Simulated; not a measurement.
# CrRh3: the cost of one run

Computed with an electronic-structure code (DFT PBEsol, scalar-relativistic, plane waves, PAW, unless a step's input says otherwise).

1 further run of the same task is left out (it didn't finish).

## 1. Starting point

It takes space group Pm-3m (No. 221, cubic). Conventional cell: a = 3.791 Å, b = 3.791 Å, c = 3.791 Å, α = 90.00°, β = 90.00°, γ = 90.00°. Cr (site symmetry m-3m) is surrounded by 12 Rh at 2.68 Å. Rh (site symmetry 4/mmm) has 4 Cr at 2.68 Å and 8 Rh at 2.68 Å as nearest neighbours.

Coordinates:

```xyz
4
Lattice="3.7906 0.0000 0.0000 0.0000 3.7906 0.0000 0.0000 0.0000 3.7906" Properties=species:S:1:pos:R:3 pbc="T T T"
Cr    0.0000    0.0000    0.0000
Rh    0.0000    1.8953    1.8953
Rh    1.8953    1.8953    0.0000
Rh    1.8953    0.0000    1.8953
```

Source of the structure: the Materials Project (structure only).

(A quick probe on a coarse mesh, which set the mesh and smearing, is not shown.)

## 3. A loose first relaxation

The input, input.yaml:

```yaml
crystal:
  lattice:
    - [3.7905530633, 0.0, 0.0]
    - [0.0, 3.7905530633, 0.0]
    - [0.0, 0.0, 3.7905530633]
  atoms:
    - { symbol: Cr, position: [0.0, 0.0, 0.0], spin: 1.93 }
    - { symbol: Rh, position: [0.0, 0.5, 0.5], spin: -0.21 }
    - { symbol: Rh, position: [0.5, 0.5, 0.0], spin: -0.21 }
    - { symbol: Rh, position: [0.5, 0.0, 0.5], spin: -0.21 }
basis:
  ecutwfc: 420
kpoints:
  mp_grid: { grid: [6, 6, 6] }
hamiltonian:
  xc: pbesol
scf:
  occupations: { method: gaussian, width: 0.1 }
output:
  forces: true
  stress: true
  eigenvalues: true
  populations: true
magnetization:
  spin_polarized: true
relax:
  adjacent_minimum: "off"
  f_tol: 0.05
  max_steps: 80
  cell: { stress_tol: 0.5 }
```

On the command line:

```
$ dft run input.yaml --threads 1 --pin off --max-ram 2560MiB --backend cpu --events-out ev --progress --plain --runs-dir out
```

**Question.** How long does this run take on 1 thread of Arm Neoverse V2, shared host, and how much memory does it need?

About 27 s, with a peak of 0.38 GiB.
